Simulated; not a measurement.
# PtBr4: from a guess to a relaxed structure, part 3 of 3

Aim: relax a trial structure of PtBr4 and see where it ends.

DFT PBE, scalar-relativistic, plane waves, PAW. Earlier steps stand in the parts before.

## 5. Full relaxation

The end of the coarse run is made exact in the group found at a tolerance of 0.06 Å and reduced to its primitive cell.

File input.yaml:

```yaml
crystal:
  lattice:
    - [5.4593357207, 0.0, 0.0]
    - [0.0, 5.4593357207, 0.0]
    - [0.0, 0.0, 5.4593357207]
  atoms:
    - { symbol: Pt, position: [0.5, 0.5, 0.5], spin: 0.74 }
    - { symbol: Br, position: [0.5, 0.0, 0.0], spin: 0.25 }
    - { symbol: Br, position: [0.0, 0.5, 0.0], spin: 0.25 }
    - { symbol: Br, position: [0.0, 0.0, 0.5], spin: 0.25 }
    - { symbol: Br, position: [0.0, 0.0, 0.0], spin: 0.25 }
basis:
  ecutwfc: 420
kpoints:
  mp_grid: { grid: [8, 8, 8] }
hamiltonian:
  xc: pbe
scf:
  occupations: { method: gaussian, width: 0.1 }
output:
  forces: true
  stress: true
  eigenvalues: true
  populations: true
magnetization:
  spin_polarized: true
relax:
  adjacent_minimum: "off"
  f_tol: 0.01
  max_steps: 80
  cell: { stress_tol: 0.05 }
```

Run with:

```
$ dft run input.yaml --threads 1 --pin off --max-ram 2048MiB --backend cpu --events-out ev --progress --plain --runs-dir out
```

Standard output:

```text
Warning: RAYON_NUM_THREADS=1 ignored (pool sized by the plan → 1); use --threads N
Engine: dft, aarch64-unknown-linux-gnu
Pseudopotentials: kind: paw
Pseudopotential: Pt, paw, valence charge 18, recommended cutoff 420 eV (normal), Pt.paw
Pseudopotential: Br, paw, valence charge 7, recommended cutoff 420 eV (normal), Br.paw
Functional definition: PBE
  parameter kappa = 0.804
  parameter beta = 0.06672455060314922
  exchange = pbe_x(kappa = kappa, mu = beta*pi^2/3)
  correlation = pbe_c(beta = beta)
Crystal: 5 atoms, lattice volume = 162.712 Å³
Basis set: ecut = 420 eV, 3191 PW (Γ), exchange–correlation on 80×80×80 points (8 copies of the dense FFT grid, shifted against one another)
Bands: 29, of which v1, the nominal top of the filled ones, is band 23 counted from 1 (22 counted from 0)
Symmetry: 48 space group operations
Space group: Pm-3m (ITA 221), of the structure as read, at distance tolerance 5.5e-5 Å
Magnetic group: BNS 221.92 (UNI 1594), of the structure as read, at distance tolerance 5.5e-5 Å
k-points: 35 of 512
Non-local potential: Pt, projectors of the file, l = 0: 3, l = 1: 2, l = 2: 2, l = 3: 1
Non-local potential: Br, projectors of the file, l = 0: 2, l = 1: 2, l = 2: 2
PAW form: soft (Blöchl's): semilocal exchange-correlation on the pseudo side does not see the compensation charge
PAW one-centre angular grid: Pt, 590 points (default); XC on 64 Gauss nodes
PAW one-centre angular grid: Br, 110 points (default); XC on 64 Gauss nodes
Starting moments: Σ|m| = 1.74 μB on 5 of 5 sites
Initial wavefunctions: pseudopotential atomic-orbital guess
Functional: x = pbe(κ = 0.804, μ = 0.2195149727645171), c = pbe(β = 0.06672455060314922)
SCF iter   1: F=—  HF=-23650.963949 eV  |F-HF|=—  |Δ(HF+E_count)|=         —  Δρ=2.64e-2 (↑2.22e-2 ↓2.64e-2)  dr2=1.05e1  dr2_m=5.18e-2  M=0.723 μB ∫|m|=0.729 μB  β_m=0.30  ethr=3.10e-3  ⟨swp⟩=6.5  Hψ=9106  notcnv=0
Mixer restart at iter 1: flushing history
preconditioner: auto → Kerker (q_TF=auto, 2.210 Å⁻¹)  [metal: Δε(μ)=0.017 eV  Ē_g=7.704 eV  σ=0.100 eV  W_gap=0.09  n_scr=26 (ndim 8)  ℏωp=17.9 eV  f_vac=0.028  D(μ)=9.14/eV (n_scr^D=80)]
spin=Collinear: Kerker preconditioning applied to the charge; magnetization (m = ρ↑ − ρ↓) channel mixes plain (no charge-response kernel on spin).
SCF iter   2: F=—  HF=-23650.894909 eV  |F-HF|=—  |Δ(HF+E_count)|=   6.90e-2  Δρ=1.65e-2 (↑1.52e-2 ↓1.65e-2)  dr2=5.08e0  dr2_m=3.35e-2  M=0.545 μB ∫|m|=0.560 μB  β_m=0.56  ethr=3.10e-3  ⟨swp⟩=2.0  Hψ=3391  notcnv=0  defer=82
SCF iter   3: F=—  HF=-23650.324208 eV  |F-HF|=—  |Δ(HF+E_count)|=   5.71e-1  Δρ=5.02e-3 (↑5.02e-3 ↓4.85e-3)  dr2=5.13e-1  dr2_m=9.45e-4  M=0.438 μB ∫|m|=0.480 μB  β_m=0.78  ethr=3.10e-3  ⟨swp⟩=3.0  Hψ=4491  notcnv=0  defer=87
SCF iter   4: F=—  HF=-23650.248799 eV  |F-HF|=—  |Δ(HF+E_count)|=   7.54e-2  Δρ=5.19e-3 (↑3.03e-3 ↓5.19e-3)  dr2=2.58e-1  dr2_m=3.97e-3  M=0.519 μB ∫|m|=0.548 μB  β_m=0.89  ethr=1.11e-3  ⟨swp⟩=2.8  Hψ=4199  notcnv=0  defer=68
SCF iter   5: F=—  HF=-23650.348991 eV  |F-HF|=—  |Δ(HF+E_count)|=         —  Δρ=5.89e-3 (↑1.79e-3 ↓5.89e-3)  dr2=1.00e-1  dr2_m=1.95e-2  M=0.680 μB ∫|m|=0.805 μB  β_m=0.89  ethr=5.61e-4  ⟨swp⟩=2.2  Hψ=2563  notcnv=0  defer=68
Mixer restart at iter 5: flushing history
SCF iter   6: F=—  HF=-23650.344229 eV  |F-HF|=—  |Δ(HF+E_count)|=         —  Δρ=1.51e-3 (↑1.49e-3 ↓1.51e-3)  dr2=9.95e-3  dr2_m=5.83e-4  M=0.622 μB ∫|m|=0.831 μB  β_m=0.89  ethr=2.18e-4  ⟨swp⟩=2.0  Hψ=3096  notcnv=0  defer=69
Mixer restart at iter 6: flushing history
SCF iter   7: F=—  HF=-23650.350058 eV  |F-HF|=—  |Δ(HF+E_count)|=   5.83e-3  Δρ=5.92e-4 (↑5.92e-4 ↓5.05e-4)  dr2=1.51e-3  dr2_m=2.63e-4  M=0.577 μB ∫|m|=0.838 μB  β_m=0.90  ethr=2.16e-5  ⟨swp⟩=2.0  Hψ=3588  notcnv=0  defer=69
SCF iter   8: F=—  HF=-23650.351308 eV  |F-HF|=—  |Δ(HF+E_count)|=   1.25e-3  Δρ=4.33e-4 (↑3.59e-4 ↓4.33e-4)  dr2=1.60e-3  dr2_m=1.44e-4  M=0.543 μB ∫|m|=0.843 μB  β_m=0.95  ethr=3.28e-6  ⟨swp⟩=2.1  Hψ=2915  notcnv=0  defer=69
SCF iter   9: F=—  HF=-23650.351356 eV  |F-HF|=—  |Δ(HF+E_count)|=   4.88e-5  Δρ=2.38e-4 (↑2.04e-4 ↓2.38e-4)  dr2=2.59e-4  dr2_m=2.55e-5  M=0.531 μB ∫|m|=0.858 μB  β_m=0.91  ethr=3.28e-6  ⟨swp⟩=2.0  Hψ=2387  notcnv=0  defer=69
SCF iter  10: F=—  HF=-23650.351478 eV  |F-HF|=—  |Δ(HF+E_count)|=   1.21e-4  Δρ=2.42e-4 (↑5.87e-5 ↓2.42e-4)  dr2=2.01e-4  dr2_m=2.66e-5  M=0.523 μB ∫|m|=0.873 μB  β_m=0.96  ethr=5.63e-7  ⟨swp⟩=2.0  Hψ=3589  notcnv=0  defer=69
SCF iter  11: F=—  HF=-23650.351554 eV  |F-HF|=—  |Δ(HF+E_count)|=   7.64e-5  Δρ=2.32e-5 (↑9.45e-6 ↓2.32e-5)  dr2=1.77e-6  dr2_m=1.98e-7  M=0.509 μB ∫|m|=0.887 μB  β_m=0.98  ethr=4.36e-7  ⟨swp⟩=2.1  Hψ=2934  notcnv=0  defer=69
SCF iter  12: F=—  HF=-23650.351526 eV  |F-HF|=—  |Δ(HF+E_count)|=   2.80e-5  Δρ=1.09e-5 (↑6.79e-6 ↓1.09e-5)  dr2=5.74e-7  dr2_m=6.82e-8  M=0.509 μB ∫|m|=0.887 μB  β_m=0.99  ethr=3.86e-9  ⟨swp⟩=2.0  Hψ=3403  notcnv=0  defer=69
SCF iter  13: F=—  HF=-23650.351526 eV  |F-HF|=—  |Δ(HF+E_count)|=   3.06e-7  Δρ=6.64e-6 (↑3.16e-6 ↓6.64e-6)  dr2=2.26e-7  dr2_m=2.00e-8  M=0.508 μB ∫|m|=0.887 μB  β_m=0.99  ethr=1.25e-9  ⟨swp⟩=2.2  Hψ=2743  notcnv=0  defer=69
SCF iter  14: F=—  HF=-23650.351526 eV  |F-HF|=—  |Δ(HF+E_count)|=   2.19e-8  Δρ=8.15e-7 (↑6.52e-7 ↓8.15e-7)  dr2=2.36e-9  dr2_m=5.14e-10  M=0.508 μB ∫|m|=0.888 μB  β_m=1.00  ethr=4.92e-10  ⟨swp⟩=2.1  Hψ=2610  notcnv=0  defer=69
iter 15 did not close the SCF: its close was put off until two iterations running show no level that it waits for move by more than its bar (scf_convergence_deferred on its scf_iter line)
SCF iter  15: F=-23650.351526 eV  HF=-23650.351526 eV  |F-HF|=2.89e-9  |Δ(HF+E_count)|=  1.27e-10  Δρ=7.54e-7 (↑2.38e-7 ↓7.54e-7)  dr2=3.22e-9  dr2_m=1.74e-10  M=0.508 μB ∫|m|=0.888 μB  β_m=1.00  ethr=5.12e-12  ⟨swp⟩=6.3  Hψ=7317  notcnv=0
SCF iter  16: F=—  HF=-23650.351526 eV  |F-HF|=—  |Δ(HF+E_count)|=  1.86e-10  Δρ=1.34e-6 (↑2.47e-7 ↓1.34e-6)  dr2=1.05e-8  dr2_m=6.11e-10  M=0.508 μB ∫|m|=0.888 μB  β_m=1.00  ethr=5.12e-12  ⟨swp⟩=1.0  Hψ=4407  notcnv=0
SCF iter  17: F=-23650.351526 eV  HF=-23650.351526 eV  |F-HF|=1.81e-9  |Δ(HF+E_count)|=  2.11e-10  Δρ=5.71e-7 (↑1.11e-7 ↓5.71e-7)  dr2=1.98e-9  dr2_m=1.01e-10  M=0.508 μB ∫|m|=0.888 μB  ethr=5.12e-12  ⟨swp⟩=1.2  Hψ=2338  notcnv=0
SCF 1 converged in 17 iterations: F = -23650.351526 eV  dr2 = 1.98e-9
relax step   1: F+E_penalty+E_count = -23650.35152630 eV  Δ(F+E_penalty+E_count) = +0.000e0 eV  max|allowed force component| = 8.008e-29 eV/Å  Δτ_max = 0.0000 Å  P = -0.306 GPa  Ω = 162.712 Å³  (17 SCF iters, dr2 threshold 1.00e-7 eV, accepted)
[... 21 lines left out ...]
relax step   2: F+E_penalty+E_count = -23650.35335908 eV  Δ(F+E_penalty+E_count) = -1.833e-3 eV  max|allowed force component| = 3.851e-29 eV/Å  Δτ_max = 0.0000 Å  P = -0.144 GPa  Ω = 161.477 Å³  energy of the carried Pulay correction = +9.212e-5 eV  (9 SCF iters, dr2 threshold 2.35e-7 eV, accepted)
[... 16 lines left out ...]
relax step   3: F+E_penalty+E_count = -23650.35391511 eV  Δ(F+E_penalty+E_count) = -5.560e-4 eV  max|allowed force component| = 1.680e-29 eV/Å  Δτ_max = 0.0000 Å  P = +0.004 GPa  Ω = 160.398 Å³  energy of the carried Pulay correction = +1.732e-4 eV  (10 SCF iters, dr2 threshold 5.18e-8 eV, accepted)
[... 14 lines left out ...]
relax step   4: F+E_penalty+E_count = -23650.35373280 eV  Δ(F+E_penalty+E_count) = +1.823e-4 eV  max|allowed force component| = 1.188e-29 eV/Å  Δτ_max = 0.0000 Å  P = +0.005 GPa  Ω = 160.398 Å³  stress off target by 5.37e-3 GPa  SCF on the basis re-selected at this cell (its energy is not comparable with the rows above)  (8 SCF iters)
basis re-selected at this cell: Δ(F+E_penalty+E_count) = +1.823e-4 eV, ΔP = +0.001 GPa vs the last step (what re-selecting the basis moved, of the pressure what is left beyond the Pulay correction that the steps carried, after the strain that the cell walked since its last selection, with what the two solves' SCF thresholds leave and, on support functions, any second-order correction that the steps lacked; it is no measure of the basis error at this ecutwfc). This SCF's stress stands 5.37e-3 GPa from its target on what of the cell is left free (relax.cell.stress_tol is 5.00e-2 GPa) and its largest allowed force component is 1.19e-29 eV/Å (relax.f_tol is 1.00e-2 eV/Å): within both
SCF converged after 8 iterations
Magnetization: 0.5144 μB (23.2572 up, 22.7428 down)
Absolute magnetization: 0.8635 μB (∫|ρ↑−ρ↓|, with the PAW one-centre terms)
Spin contamination: 0.0945 ħ² per cell (⟨S²⟩ above its minimum at these occupations)
Per-site moments (μB) at R_I (Å): [(0.6565010891621462, 1.5848031343273694), (-0.017733640120097895, 1.1206250431285778), (-0.017733640120097895, 1.1206250431285778), (-0.01773364012009789, 1.1206250431285778), (-0.07387806625310694, 1.1206250431285778)]
Free energy (F): -23650.353733 eV
Harris-Foulkes:  -23650.353733 eV  (|F-HF|=3.64e-12)
Internal energy: -23650.289307 eV  (E = F + TS)
E sigma→0 (E₀):  -23650.321520 eV
Entropy (-TS):   -0.064425 eV (-12.885 meV/atom)
Fermi energy:    3.869808 eV
--- Per-component energies (eV) ---
  E_band       = -498.078027
  E_kinetic    = 1164.701645
  E_local      = -3848.950646  (includes V_loc(G=0)·N_el)
  E_nonlocal   = 487.244708
  E_hartree    = 1368.688310
  E_xc         = -1307.370629
  E_vxc        = -700.966837  (∫ρ·V_xc dr)
  E_paw        = -18443.855286  (= ΣΔE_a)
  E_vpaw       = -337.483547  (= ΣTr[D̂ρ^β])
  E_aug_tail   = 0.000184  (compensation charges beyond the density's cutoff)
  E_ewald      = -3070.747593
  E_smearing   = -0.064425  (= −TS)
  E_closure    = 0.000000  (closes the sum)
  Σ components = -23650.353733   (vs F -23650.353733, Δ=0.00e0)
--- Forces (eV/Å), atoms counted from 1 ---
  atom   1  Pt    -0.00000000    -0.00000000     0.00000000
  atom   2  Br     0.00000000    -0.00000000     0.00000000
  atom   3  Br     0.00000000     0.00000000     0.00000000
  atom   4  Br     0.00000000    -0.00000000    -0.00000000
  atom   5  Br    -0.00000000     0.00000000    -0.00000000
  max |Σ_I F_I| component: 1.56e-29 eV/Å
--- Stress (GPa, compression-positive) ---
        0.005372      -0.000000       0.000000
       -0.000000       0.005372      -0.000000
        0.000000      -0.000000       0.005372
  P = ⅓ Tr σ = 0.0054 GPa (0.054 kbar)
--- Band table (eV; the first three rows and the last of 70) ---
  k-point 0 ↑: bands = ["-92.0182", "-46.4015", "-46.4015", "-46.4015", "-13.3477", "-10.3972", "-10.3972", "-9.5302", "-2.5825", "-2.5825", "-2.5825", "1.9842", "1.9842", "1.9842", "2.0875", "2.0875", "2.0875", "3.1621", "3.1621", "3.1621", "3.2620", "3.2620", "3.4667", "5.5994", "5.5994", "5.5994", "10.0150", "10.0150", "10.0150"]
[... 3 lines left out ...]
--- Relaxed structure (3 steps of the walk, 3 accepted, 1 SCFs on fresh bases) ---
  F+E_penalty+E_count = -23650.35373280 eV   max|allowed force component| = 1.188e-29 eV/Å   (the final SCF, on the basis selected at the relaxed cell)
  cell:  # Å, volume = 160.3981 Å³
    - [5.43333354244159, 2.262967684655002e-33, 8.024708101613481e-35]
    - [2.359264181874364e-33, 5.43333354244159, 0.0]
    - [8.024708101613481e-35, 0.0, 5.43333354244159]
  atoms:
    - { symbol: Pt, position: [0.5, 0.5, 0.5] }
    - { symbol: Br, position: [0.5, -1.1299899234076828e-36, 1.5617746909455637e-37] }
    - { symbol: Br, position: [1.7638867097673834e-36, 0.5, 2.2507929369509607e-37] }
    - { symbol: Br, position: [1.763886709760044e-36, -4.180044025661795e-37, 0.5] }
    - { symbol: Br, position: [1.0583320258666548e-35, 8.727564453385556e-38, -4.5934549733693225e-39] }
--- Löwdin populations: 5 sites ---
  site symbol       q [e]    m [muB]
     0     Pt     17.7142     0.6709
     1     Br      7.1799    -0.0232
     2     Br      7.1799    -0.0232
     3     Br      7.1799    -0.0232
     4     Br      6.5810    -0.0825
  spilling = 0.003589 (of n_electrons = 46.000000)
```

Wall time 95 s (1 thread of Arm Neoverse V2, shared host); peak memory 0.54 GiB.

Step by step:

| step | E - E(step 1) (eV/cell) | largest force component (eV/Å) | pressure (GPa) | volume (Å³) |
| --- | --- | --- | --- | --- |
| 1 | 0.0000 | 0.0000 | -0.31 | 162.71 |
| 2 | -0.0018 | 0.0000 | -0.14 | 161.48 |
| 3 | -0.0024 | 0.0000 | 0.00 | 160.40 |
| 4 | -0.0022 | 0.0000 | 0.01 | 160.40 |

Step 1 is the start. Step 4 repeats the geometry before it on a plane-wave basis chosen anew for that cell, so its energy need not be comparable with the rows above.

|  | before | after | change |
| --- | --- | --- | --- |
| a (Å) | 5.459 | 5.433 | -0.5 % |
| b (Å) | 5.459 | 5.433 | -0.5 % |
| c (Å) | 5.459 | 5.433 | -0.5 % |
| volume (Å³/atom) | 32.54 | 32.08 | -1.4 % |
| shortest distance (Å) | 2.730 | 2.717 | -0.5 % |
| space group (0.01 Å) | Pm-3m | Pm-3m | same |

The run keeps the 48 symmetry operations of the start, so it could not have lowered the symmetry.

Per atom:

```
atom  moment in the atom's sphere (μB)  Löwdin electrons
 Pt1                              0.66             17.71
 Br2                             -0.02              7.18
 Br3                             -0.02              7.18
 Br4                             -0.02              7.18
 Br5                             -0.07              6.58
```

The Löwdin counts miss 0.16 of the 46 electrons, which the atomic orbitals do not span, so they are no charges.

## 6. Changing settings: ecutrho_ratio 6

File input.yaml:

```yaml
crystal:
  lattice:
    - [5.4333335424, 0.0, 0.0]
    - [0.0, 5.4333335424, 0.0]
    - [0.0, 0.0, 5.4333335424]
  atoms:
    - { symbol: Pt, position: [0.5, 0.5, 0.5], spin: 0.74 }
    - { symbol: Br, position: [0.5, 0.0, 0.0], spin: 0.25 }
    - { symbol: Br, position: [0.0, 0.5, 0.0], spin: 0.25 }
    - { symbol: Br, position: [0.0, 0.0, 0.5], spin: 0.25 }
    - { symbol: Br, position: [0.0, 0.0, 0.0], spin: 0.25 }
basis:
  ecutwfc: 420
  ecutrho_ratio: 6
kpoints:
  mp_grid: { grid: [8, 8, 8] }
hamiltonian:
  xc: pbe
scf:
  occupations: { method: gaussian, width: 0.1 }
output:
  forces: true
  eigenvalues: true
  stress: true
magnetization:
  spin_polarized: true
```

Run with:

```
$ dft run input.yaml --threads 1 --pin off --max-ram 2048MiB --backend cpu --events-out ev --progress --plain --runs-dir out
```

Standard output, cut to the lines that bear on the results:

```text
Warning: RAYON_NUM_THREADS=1 ignored (pool sized by the plan → 1); use --threads N
[...]
[... 4 set-up lines as earlier in the session ...]
[...]
Crystal: 5 atoms, lattice volume = 160.398 Å³
[...]
  atom   2  Br     0.00000000    -0.00000000    -0.00000000
  atom   3  Br    -0.00000000    -0.00000000     0.00000000
  atom   4  Br     0.00000000     0.00000000     0.00000000
  atom   5  Br     0.00000000     0.00000000     0.00000000
[...]
--- Stress (GPa, compression-positive) ---
        0.005375       0.000000       0.000000
       -0.000000       0.005375       0.000000
        0.000000       0.000000       0.005375
  P = ⅓ Tr σ = 0.0054 GPa (0.054 kbar)
--- Band table (eV; the first three rows and the last of 70) ---
[...]
```

It took 26 s on 1 thread of Arm Neoverse V2, shared host; peak memory 0.59 GiB.

```
    run     ending  energy change  pressure (GPa)  gap (eV)  abs. moment (μB)  force (eV/Å)  cycles  time
 step 5  converged              0             0.0      0.00              0.86          0.00       -  95 s
variant  converged   0.0 meV/atom             0.0      0.00              0.86          0.00      14  26 s
```

Changing the numerical grids hardly moves the energy: 0.0 meV/atom.

## 7. Summary of results

This closing draws on all 3 parts. Changes of volume or cell count from the first structure of part 1.

| quantity | value |
| --- | --- |
| symmetry at the end (tolerance 0.05 Å) | space group Pm-3m (No. 221) |
| conventional cell | a = 5.433 Å, b = 5.433 Å, c = 5.433 Å, α = 90.00°, β = 90.00°, γ = 90.00° |
| volume | 32.08 Å³/atom |
| energy over the elements | +1.08 eV/atom |
| gap on the mesh | none (metal) |
| total moment | 0.51 μB/cell |

What this shows: The space group Pm-3m (No. 221) is kept, and the volume per atom shrinks by 13.4 % from the first guess. The formation energy is positive, so the separate elements lie lower. No finished test with a distortion of lower symmetry is shown, so the end may be a saddle point. The runs treat Pt without spin-orbit coupling. Other magnetic orders were not searched.
